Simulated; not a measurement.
# Sb: which structure wins, scalar-relativistic, part 3 of 3

Which of fcc, bcc, hcp, sc, diamond is lowest for Sb, scalar-relativistic? Methods of the runs shown: PAW.

Earlier steps stand in the parts before.

### 6 Diamond relaxed, PAW

The input, input.yaml:

```yaml
crystal:
  lattice:
    - [0.0, 3.2710663102, 3.2710663102]
    - [3.2710663102, 0.0, 3.2710663102]
    - [3.2710663102, 3.2710663102, 0.0]
  atoms:
    - { symbol: Sb, position: [-0.125, -0.125, -0.125] }
    - { symbol: Sb, position: [0.125, 0.125, 0.125] }
kpoints:
  mp_grid: { grid: [11, 11, 11] }
scf:
  occupations: { method: fermi_dirac, width: 0.05 }
hamiltonian:
  xc: pbe
  pseudopotentials: { kind: paw }
output:
  forces: true
  stress: true
relax:
  f_tol: 0.005
  max_steps: 40
  cell: {}
```

The run is started by

```sh
dft run input.yaml --threads 1 --pin off --max-ram 3072MiB --backend cpu --events-out ev --progress --plain --runs-dir out
```

Output:

```text
Engine: dft
Pseudopotentials: kind: paw
Pseudopotential: Sb, paw, valence charge 15, recommended cutoff 420 eV (normal)
Functional definition: PBE
  parameter kappa = 0.804
  parameter beta = 0.06672455060314922
  exchange = pbe_x(kappa = kappa, mu = beta*pi^2/3)
  correlation = pbe_c(beta = beta)
Crystal: 2 atoms, lattice volume = 70.000 Å³
Basis set: ecut = 420 eV, 1363 PW (Γ), exchange–correlation on 64×64×64 points (8 copies of the dense FFT grid, shifted against one another)
Bands: 19, of which v1, the nominal top of the filled ones, is band 15 counted from 1 (14 counted from 0)
Symmetry: 48 space group operations
Space group: Fd-3m (ITA 227), of the structure as read, at distance tolerance 4.1e-5 Å
k-points: 56 of 1331
Non-local potential: Sb, projectors of the file, l = 0: 2, l = 1: 2, l = 2: 2, l = 3: 2
PAW form: soft (Blöchl's): semilocal exchange-correlation on the pseudo side does not see the compensation charge
PAW one-centre angular grid: Sb, 590 points (default); XC on 64 Gauss nodes
Initial density: superposition of atomic densities (neutral atoms: chi_scale 0, normalization atom), corrected by the library's trained network
Initial wavefunctions: pseudopotential atomic-orbital guess
Functional: x = pbe(κ = 0.804, μ = 0.2195149727645171), c = pbe(β = 0.06672455060314922)
SCF iter   1: F=—  HF=-12968.006433 eV  |F-HF|=—  |Δ(HF+E_count)|=         —  Δρ=6.93e-4  dr2=1.36e-4  ethr=1.77e-3  ⟨swp⟩=6.5  Hψ=5694  notcnv=0
preconditioner: auto → Kerker (q_TF=auto, 2.369 Å⁻¹)  [metal: Δε(μ)=0.099 eV  Ē_g=8.628 eV  σ=0.050 eV  W_gap=0.45  n_scr=14 (ndim 8)  ℏωp=14.0 eV  f_vac=0.057  D(μ)=1.06/eV (n_scr^D=0)]
SCF iter   2: F=—  HF=-12968.005591 eV  |F-HF|=—  |Δ(HF+E_count)|=   8.43e-4  Δρ=5.73e-4  dr2=8.09e-5  ethr=4.52e-7  ⟨swp⟩=2.6  Hψ=2465  notcnv=0
SCF iter   3: F=—  HF=-12968.005772 eV  |F-HF|=—  |Δ(HF+E_count)|=   1.81e-4  Δρ=2.81e-4  dr2=1.98e-5  ethr=2.70e-7  ⟨swp⟩=3.0  Hψ=1917  notcnv=0
SCF iter   4: F=—  HF=-12968.005866 eV  |F-HF|=—  |Δ(HF+E_count)|=   9.35e-5  Δρ=7.12e-5  dr2=2.35e-6  ethr=6.60e-8  ⟨swp⟩=2.0  Hψ=1919  notcnv=0
SCF iter   5: F=—  HF=-12968.005866 eV  |F-HF|=—  |Δ(HF+E_count)|=   2.37e-7  Δρ=3.63e-5  dr2=6.24e-7  ethr=7.84e-9  ⟨swp⟩=3.0  Hψ=1925  notcnv=0
SCF iter   6: F=-12968.005866 eV  HF=-12968.005866 eV  |F-HF|=4.37e-8  |Δ(HF+E_count)|=   1.19e-7  Δρ=1.08e-5  dr2=5.50e-8  ethr=3.33e-10  ⟨swp⟩=3.2  Hψ=4332  notcnv=0
SCF 1 converged in 6 iterations: F = -12968.005866 eV  dr2 = 5.50e-8
relax step   1: F+E_penalty+E_count = -12968.00586573 eV  Δ(F+E_penalty+E_count) = +0.000e0 eV  max|allowed force component| = 7.401e-17 eV/Å  Δτ_max = 0.0000 Å  P = +9.079 GPa  Ω = 70.000 Å³  (6 SCF iters, dr2 threshold 1.00e-7 eV, accepted)
Crystal: 2 atoms, lattice volume = 80.745 Å³
Basis set: ecut = 420 eV, 1591 PW (Γ), exchange–correlation on 64×64×64 points (8 copies of the dense FFT grid, shifted against one another)
Initial density: handed on by an earlier stage of this run
Initial wavefunctions: those handed on with the density
iter 1 solved again at ethr=1.08e-5 eV; its pass at ethr=3.10e-3 eV (dr2=3.23e-3 eV) is discarded
SCF iter   1: F=—  HF=-12968.343388 eV  |F-HF|=—  |Δ(HF+E_count)|=         —  Δρ=1.73e-3  dr2=3.15e-3  ethr=1.08e-5  ⟨swp⟩=2.1  Hψ=7873  notcnv=0
preconditioner: auto → LDOS  [metal: Δε(μ)=0.060 eV  Ē_g=8.038 eV  σ=0.050 eV  W_gap=0.29  n_scr=14 (ndim 8)  ℏωp=13.1 eV  f_vac=0.133  D(μ)=1.16/eV (n_scr^D=8)  β→1.0]
SCF iter   2: F=—  HF=-12968.343453 eV  |F-HF|=—  |Δ(HF+E_count)|=   6.51e-5  Δρ=3.42e-4  dr2=1.40e-4  ethr=1.05e-5  ⟨swp⟩=1.9  Hψ=1224  notcnv=0
SCF iter   3: F=—  HF=-12968.343473 eV  |F-HF|=—  |Δ(HF+E_count)|=   1.94e-5  Δρ=9.60e-5  dr2=8.00e-6  ethr=4.65e-7  ⟨swp⟩=2.8  Hψ=1831  notcnv=0
SCF iter   4: F=—  HF=-12968.343474 eV  |F-HF|=—  |Δ(HF+E_count)|=   1.21e-6  Δρ=5.06e-5  dr2=1.87e-6  ethr=2.67e-8  ⟨swp⟩=2.0  Hψ=1911  notcnv=0
SCF iter   5: F=-12968.343473 eV  HF=-12968.343473 eV  |F-HF|=6.91e-8  |Δ(HF+E_count)|=   1.07e-6  Δρ=6.60e-6  dr2=2.34e-8  ethr=6.67e-10  ⟨swp⟩=3.5  Hψ=4363  notcnv=0
SCF 2 converged in 5 iterations: F = -12968.343473 eV  dr2 = 2.34e-8
relax step   2: F+E_penalty+E_count = -12968.34347299 eV  Δ(F+E_penalty+E_count) = -3.376e-1 eV  max|allowed force component| = 3.701e-16 eV/Å  Δτ_max = 0.0000 Å  P = +1.838 GPa  Ω = 80.745 Å³  energy of the carried Pulay correction = -1.794e-3 eV  (5 SCF iters, dr2 threshold 2.00e-7 eV, accepted)
Crystal: 2 atoms, lattice volume = 84.013 Å³
Basis set: ecut = 420 eV, 1639 PW (Γ), exchange–correlation on 64×64×64 points (8 copies of the dense FFT grid, shifted against one another)
iter 1 solved again at ethr=8.51e-7 eV; its pass at ethr=3.10e-3 eV (dr2=2.55e-4 eV) is discarded
SCF iter   1: F=—  HF=-12968.365527 eV  |F-HF|=—  |Δ(HF+E_count)|=         —  Δρ=4.14e-4  dr2=2.16e-4  ethr=8.51e-7  ⟨swp⟩=3.1  Hψ=7785  notcnv=0
preconditioner: auto → LDOS  [metal: Δε(μ)=0.084 eV  Ē_g=7.898 eV  σ=0.050 eV  W_gap=0.36  n_scr=14 (ndim 8)  ℏωp=12.8 eV  f_vac=0.143  D(μ)=1.22/eV (n_scr^D=8)  β→1.0]
SCF iter   2: F=—  HF=-12968.365517 eV  |F-HF|=—  |Δ(HF+E_count)|=   9.98e-6  Δρ=8.97e-5  dr2=9.80e-6  ethr=7.19e-7  ⟨swp⟩=2.0  Hψ=1228  notcnv=0
SCF iter   3: F=—  HF=-12968.365512 eV  |F-HF|=—  |Δ(HF+E_count)|=   5.15e-6  Δρ=1.79e-5  dr2=5.71e-7  ethr=3.27e-8  ⟨swp⟩=2.0  Hψ=1351  notcnv=0
SCF iter   4: F=-12968.365512 eV  HF=-12968.365512 eV  |F-HF|=3.38e-8  |Δ(HF+E_count)|=   1.27e-8  Δρ=8.31e-6  dr2=3.47e-8  ethr=6.67e-10  ⟨swp⟩=5.0  Hψ=3958  notcnv=0
SCF 3 converged in 4 iterations: F = -12968.365512 eV  dr2 = 3.47e-8
relax step   3: F+E_penalty+E_count = -12968.36551220 eV  Δ(F+E_penalty+E_count) = -2.204e-2 eV  max|allowed force component| = 4.718e-16 eV/Å  Δτ_max = 0.0000 Å  P = +0.415 GPa  Ω = 84.013 Å³  energy of the carried Pulay correction = -2.290e-3 eV  (4 SCF iters, dr2 threshold 2.00e-7 eV, accepted)
Crystal: 2 atoms, lattice volume = 85.016 Å³
Basis set: ecut = 420 eV, 1687 PW (Γ), exchange–correlation on 64×64×64 points (8 copies of the dense FFT grid, shifted against one another)
iter 1 solved again at ethr=2.95e-7 eV; its pass at ethr=3.10e-3 eV (dr2=8.86e-5 eV) is discarded
SCF iter   1: F=—  HF=-12968.366741 eV  |F-HF|=—  |Δ(HF+E_count)|=         —  Δρ=1.20e-4  dr2=1.86e-5  ethr=2.95e-7  ⟨swp⟩=3.8  Hψ=7248  notcnv=0
preconditioner: auto → LDOS  [metal: Δε(μ)=0.057 eV  Ē_g=7.852 eV  σ=0.050 eV  W_gap=0.27  n_scr=14 (ndim 8)  ℏωp=12.7 eV  f_vac=0.144  D(μ)=1.25/eV (n_scr^D=8)  β→1.0]
SCF iter   2: F=—  HF=-12968.366734 eV  |F-HF|=—  |Δ(HF+E_count)|=   6.81e-6  Δρ=2.65e-5  dr2=9.71e-7  ethr=6.21e-8  ⟨swp⟩=1.9  Hψ=1164  notcnv=0
SCF iter   3: F=-12968.366735 eV  HF=-12968.366735 eV  |F-HF|=4.92e-9  |Δ(HF+E_count)|=   1.58e-7  Δρ=4.76e-6  dr2=3.53e-8  ethr=6.67e-10  ⟨swp⟩=5.0  Hψ=3538  notcnv=0
SCF 4 converged in 3 iterations: F = -12968.366735 eV  dr2 = 3.53e-8
relax step   4: F+E_penalty+E_count = -12968.36673458 eV  Δ(F+E_penalty+E_count) = -1.222e-3 eV  max|allowed force component| = 3.978e-16 eV/Å  Δτ_max = 0.0000 Å  P = +0.026 GPa  Ω = 85.016 Å³  energy of the carried Pulay correction = -2.439e-3 eV  (3 SCF iters, dr2 threshold 2.00e-7 eV, accepted)
Basis set: ecut = 420 eV, 1687 PW (Γ), exchange–correlation on 72×72×72 points (8 copies of the dense FFT grid, shifted against one another)
Initial wavefunctions: pseudopotential atomic-orbital guess (no wavefunctions were taken with the density)
iter 1 solved again at ethr=2.60e-7 eV; its pass at ethr=3.10e-3 eV (dr2=7.81e-5 eV) is discarded
SCF iter   1: F=—  HF=-12968.369076 eV  |F-HF|=—  |Δ(HF+E_count)|=         —  Δρ=8.13e-5  dr2=5.20e-7  ethr=2.60e-7  ⟨swp⟩=3.1  Hψ=8322  notcnv=0
preconditioner: auto → LDOS  [metal: Δε(μ)=0.058 eV  Ē_g=7.853 eV  σ=0.050 eV  W_gap=0.27  n_scr=14 (ndim 8)  ℏωp=12.7 eV  f_vac=0.142  D(μ)=1.25/eV (n_scr^D=8)  β→1.0]
SCF iter   2: F=—  HF=-12968.369090 eV  |F-HF|=—  |Δ(HF+E_count)|=   1.41e-5  Δρ=5.16e-6  dr2=9.32e-9  ethr=1.73e-9  ⟨swp⟩=2.1  Hψ=1922  notcnv=0
SCF iter   3: F=—  HF=-12968.369090 eV  |F-HF|=—  |Δ(HF+E_count)|=   4.88e-8  Δρ=5.67e-7  dr2=5.49e-10  ethr=3.11e-11  ⟨swp⟩=2.0  Hψ=1378  notcnv=0
SCF iter   4: F=—  HF=-12968.369090 eV  |F-HF|=—  |Δ(HF+E_count)|=  2.26e-10  Δρ=3.78e-7  dr2=8.30e-11  ethr=1.83e-12  ⟨swp⟩=2.0  Hψ=1913  notcnv=0
SCF iter   5: F=-12968.369090 eV  HF=-12968.369090 eV  |F-HF|=5.46e-12  |Δ(HF+E_count)|=  2.00e-11  Δρ=9.81e-8  dr2=1.09e-11  ethr=1.00e-12  ⟨swp⟩=6.0  Hψ=4927  notcnv=0
SCF 5 converged in 5 iterations: F = -12968.369090 eV  dr2 = 1.09e-11
relax step   5: F+E_penalty+E_count = -12968.36908982 eV  Δ(F+E_penalty+E_count) = -2.355e-3 eV  max|allowed force component| = 2.868e-16 eV/Å  Δτ_max = 0.0000 Å  P = +0.062 GPa  Ω = 85.016 Å³  stress off target by 6.17e-2 GPa  SCF on the basis re-selected at this cell (its energy is not comparable with the rows above)  (5 SCF iters)
basis re-selected at this cell: Δ(F+E_penalty+E_count) = -2.355e-3 eV, ΔP = +0.035 GPa vs the last step (what re-selecting the basis moved, of the pressure what is left beyond the Pulay correction that the steps carried, after the strain that the cell walked since its last selection, with what the two solves' SCF thresholds leave and, on support functions, any second-order correction that the steps lacked; it is no measure of the basis error at this ecutwfc). The dense FFT grid was sized anew with the basis: this SCF ran on 36×36×36 points, the steps before it on 32×32×32, so part of this shift can come from that change (see relax.cell in the input reference). This SCF's stress stands 6.17e-2 GPa from its target on what of the cell is left free (relax.cell.stress_tol is 5.00e-2 GPa) and its largest allowed force component is 2.87e-16 eV/Å (relax.f_tol is 5.00e-3 eV/Å): not within both, so this SCF does not close the relaxation
Crystal: 2 atoms, lattice volume = 85.177 Å³
iter 1 solved again at ethr=1.80e-8 eV; its pass at ethr=3.10e-3 eV (dr2=5.40e-6 eV) is discarded
SCF iter   1: F=—  HF=-12968.369100 eV  |F-HF|=—  |Δ(HF+E_count)|=         —  Δρ=1.85e-5  dr2=4.74e-7  ethr=1.80e-8  ⟨swp⟩=3.0  Hψ=6609  notcnv=0
preconditioner: auto → LDOS  [metal: Δε(μ)=0.063 eV  Ē_g=7.845 eV  σ=0.050 eV  W_gap=0.29  n_scr=14 (ndim 8)  ℏωp=12.7 eV  f_vac=0.143  D(μ)=1.25/eV (n_scr^D=8)  β→1.0]
SCF iter   2: F=—  HF=-12968.369100 eV  |F-HF|=—  |Δ(HF+E_count)|=   1.65e-7  Δρ=4.18e-6  dr2=2.40e-8  ethr=1.58e-9  ⟨swp⟩=2.0  Hψ=1195  notcnv=0
SCF iter   3: F=-12968.369100 eV  HF=-12968.369100 eV  |F-HF|=7.82e-11  |Δ(HF+E_count)|=   3.85e-9  Δρ=7.76e-7  dr2=8.89e-10  ethr=3.17e-11  ⟨swp⟩=4.9  Hψ=3457  notcnv=0
SCF 6 converged in 3 iterations: F = -12968.369100 eV  dr2 = 8.89e-10
relax step   6: F+E_penalty+E_count = -12968.36910037 eV  Δ(F+E_penalty+E_count) = -1.055e-5 eV  max|allowed force component| = 4.348e-16 eV/Å  Δτ_max = 0.0000 Å  P = +0.004 GPa  Ω = 85.177 Å³  energy of the carried Pulay correction = -2.224e-5 eV  (3 SCF iters, dr2 threshold 9.51e-9 eV, accepted)
iter 1 solved again at ethr=2.54e-7 eV; its pass at ethr=3.10e-3 eV (dr2=7.62e-5 eV) is discarded
SCF iter   1: F=—  HF=-12968.369119 eV  |F-HF|=—  |Δ(HF+E_count)|=         —  Δρ=1.83e-6  dr2=1.13e-9  ethr=2.54e-7  ⟨swp⟩=3.1  Hψ=8319  notcnv=0
eigensolver tolerance schedule: the retry pair's looser diagonalisation over-reported the residual by 67168.04 of it (diagonalisation noise at an unbounded share of the residual, at the tolerance the schedule requests for it); recorded, not acted on — ethr = c·dr2/N_el stays at c = 1.0e-1
preconditioner: auto → LDOS  [metal: Δε(μ)=0.063 eV  Ē_g=7.846 eV  σ=0.050 eV  W_gap=0.29  n_scr=14 (ndim 8)  ℏωp=12.7 eV  f_vac=0.143  D(μ)=1.25/eV (n_scr^D=8)  β→1.0]
SCF iter   2: F=—  HF=-12968.369119 eV  |F-HF|=—  |Δ(HF+E_count)|=   2.41e-7  Δρ=1.44e-6  dr2=8.82e-10  ethr=3.78e-12  ⟨swp⟩=3.9  Hψ=2896  notcnv=0
SCF iter   3: F=—  HF=-12968.369119 eV  |F-HF|=—  |Δ(HF+E_count)|=  4.89e-10  Δρ=3.37e-7  dr2=1.30e-10  ethr=2.94e-12  ⟨swp⟩=2.0  Hψ=1866  notcnv=0
SCF iter   4: F=-12968.369119 eV  HF=-12968.369119 eV  |F-HF|=1.82e-12  |Δ(HF+E_count)|=  2.73e-11  Δρ=1.72e-7  dr2=9.08e-12  ethr=1.00e-12  ⟨swp⟩=4.7  Hψ=4670  notcnv=0
SCF 7 converged in 4 iterations: F = -12968.369119 eV  dr2 = 9.08e-12
relax step   7: F+E_penalty+E_count = -12968.36911948 eV  Δ(F+E_penalty+E_count) = -1.911e-5 eV  max|allowed force component| = 4.256e-16 eV/Å  Δτ_max = 0.0000 Å  P = +0.003 GPa  Ω = 85.177 Å³  stress off target by 3.30e-3 GPa  SCF on the basis re-selected at this cell (its energy is not comparable with the rows above)  (4 SCF iters)
basis re-selected at this cell: Δ(F+E_penalty+E_count) = -1.911e-5 eV, ΔP = -0.000 GPa vs the last step (what re-selecting the basis moved, of the pressure what is left beyond the Pulay correction that the steps carried, after the strain that the cell walked since its last selection, with what the two solves' SCF thresholds leave and, on support functions, any second-order correction that the steps lacked; it is no measure of the basis error at this ecutwfc). This SCF's stress stands 3.30e-3 GPa from its target on what of the cell is left free (relax.cell.stress_tol is 5.00e-2 GPa) and its largest allowed force component is 4.26e-16 eV/Å (relax.f_tol is 5.00e-3 eV/Å): within both
SCF converged after 4 iterations
Free energy (F): -12968.369119 eV
Harris-Foulkes:  -12968.369119 eV  (|F-HF|=1.82e-12)
Internal energy: -12968.358344 eV  (E = F + TS)
E sigma→0 (E₀):  -12968.363732 eV
Entropy (-TS):   -0.010776 eV (-5.388 meV/atom)
Fermi energy:    5.822552 eV
--- Per-component energies (eV) ---
  E_band       = -456.308972
  E_kinetic    = 411.664435
  E_local      = -3944.746817  (includes V_loc(G=0)·N_el)
  E_nonlocal   = 722.896290
  E_hartree    = 1765.002137
  E_xc         = -275.453370
  E_vxc        = -190.367281  (∫ρ·V_xc dr)
  E_paw        = -9148.890665  (= ΣΔE_a)
  E_vpaw       = -985.759996  (= ΣTr[D̂ρ^β])
  E_aug_tail   = -0.000003  (compensation charges beyond the density's cutoff)
  E_ewald      = -2498.830351
  E_smearing   = -0.010776  (= −TS)
  E_closure    = -0.000000  (closes the sum)
  Σ components = -12968.369119   (vs F -12968.369119, Δ=0.00e0)
--- Forces (eV/Å), atoms counted from 1 ---
  atom   1  Sb     0.00000000     0.00000000     0.00000000
  atom   2  Sb    -0.00000000    -0.00000000    -0.00000000
  max |Σ_I F_I| component: 1.48e-16 eV/Å
--- Stress (GPa, compression-positive) ---
        0.003302      -0.000000      -0.000000
       -0.000000       0.003302      -0.000000
       -0.000000      -0.000000       0.003302
  P = ⅓ Tr σ = 0.0033 GPa (0.033 kbar)
--- Relaxed structure (5 steps of the walk, 5 accepted, 2 SCFs on fresh bases) ---
  F+E_penalty+E_count = -12968.36911948 eV   max|allowed force component| = 4.256e-16 eV/Å   (the final SCF, on the basis selected at the relaxed cell)
  cell:  # Å, volume = 85.1775 Å³
    - [2.8534083384215302e-33, 3.4921930504604854, 3.4921930504604854]
    - [3.4921930504604854, 1.85981079200689e-33, 3.4921930504604854]
    - [3.4921930504604854, 3.4921930504604854, 1.8598107920068906e-33]
  atoms:
    - { symbol: Sb, position: [-0.125, -0.125, -0.125] }
    - { symbol: Sb, position: [0.125, 0.125, 0.125] }
```

Run time: 21 s. Hardware: 1 thread of Arm Neoverse V2, shared host; peak memory 0.38 GiB.

The steps of the relaxation:

| step | energy from step 1 (eV/cell) | largest force component (eV/Å) | pressure (GPa) | volume (Å³) |
| --- | --- | --- | --- | --- |
| 1 | 0.0000 | 0.0000 | 9.08 | 70.00 |
| 2 | -0.3376 | 0.0000 | 1.84 | 80.74 |
| 3 | -0.3596 | 0.0000 | 0.41 | 84.01 |
| 4 | -0.3609 | 0.0000 | 0.03 | 85.02 |
| 5 | -0.3632 | 0.0000 | 0.06 | 85.02 |
| 6 | -0.3632 | 0.0000 | 0.00 | 85.18 |
| 7 | -0.3633 | 0.0000 | 0.00 | 85.18 |

Step 1 is the start. Steps 5, 7 repeat the geometry before on a plane-wave basis chosen anew for that cell, so the energy can jump there without any move; the table keeps such jumps.

| input's cell | before | after | change |
| --- | --- | --- | --- |
| a (Å) | 4.626 | 4.939 | +6.8 % |
| b (Å) | 4.626 | 4.939 | +6.8 % |
| c (Å) | 4.626 | 4.939 | +6.8 % |
| volume (Å³/atom) | 35.00 | 42.59 | +21.7 % |

### 7 Side by side

Free energy per atom, from each method's lowest phase:

| method | start | space group, start → end | volume (Å³/atom) | pressure (GPa) | free energy (meV/atom) |
| --- | --- | --- | --- | --- | --- |
| PAW | fcc | Fm-3m → Fm-3m | 27.505 | 0.0 | 280.1 |
| PAW | bcc | Im-3m → Im-3m | 27.146 | 0.0 | 200.4 |
| PAW | hcp | P6_3/mmc → P6_3/mmc | 27.451 | 0.0 | 245.5 |
| PAW | sc | Pm-3m → Pm-3m | 30.001 | 0.0 | 0.0 |
| PAW | diamond | Fd-3m → Fd-3m | 42.589 | 0.0 | 270.1 |

### 8 Outcome

What follows sums up all 3 parts.

| quantity | value |
| --- | --- |
| lowest (PAW) | sc, 200.4 meV/atom under bcc |

By PAW the order is sc < bcc < hcp < diamond < fcc. Only these structures were tried, with electrons smeared by 0.05 eV and without vibrations, so the true ground state may be another. The k meshes differ between phases and weren't tested, which can move differences by some meV. Spin-orbit coupling is left out, though the cell holds Sb; in elements this heavy it can shift bands and gaps by tenths of an eV.
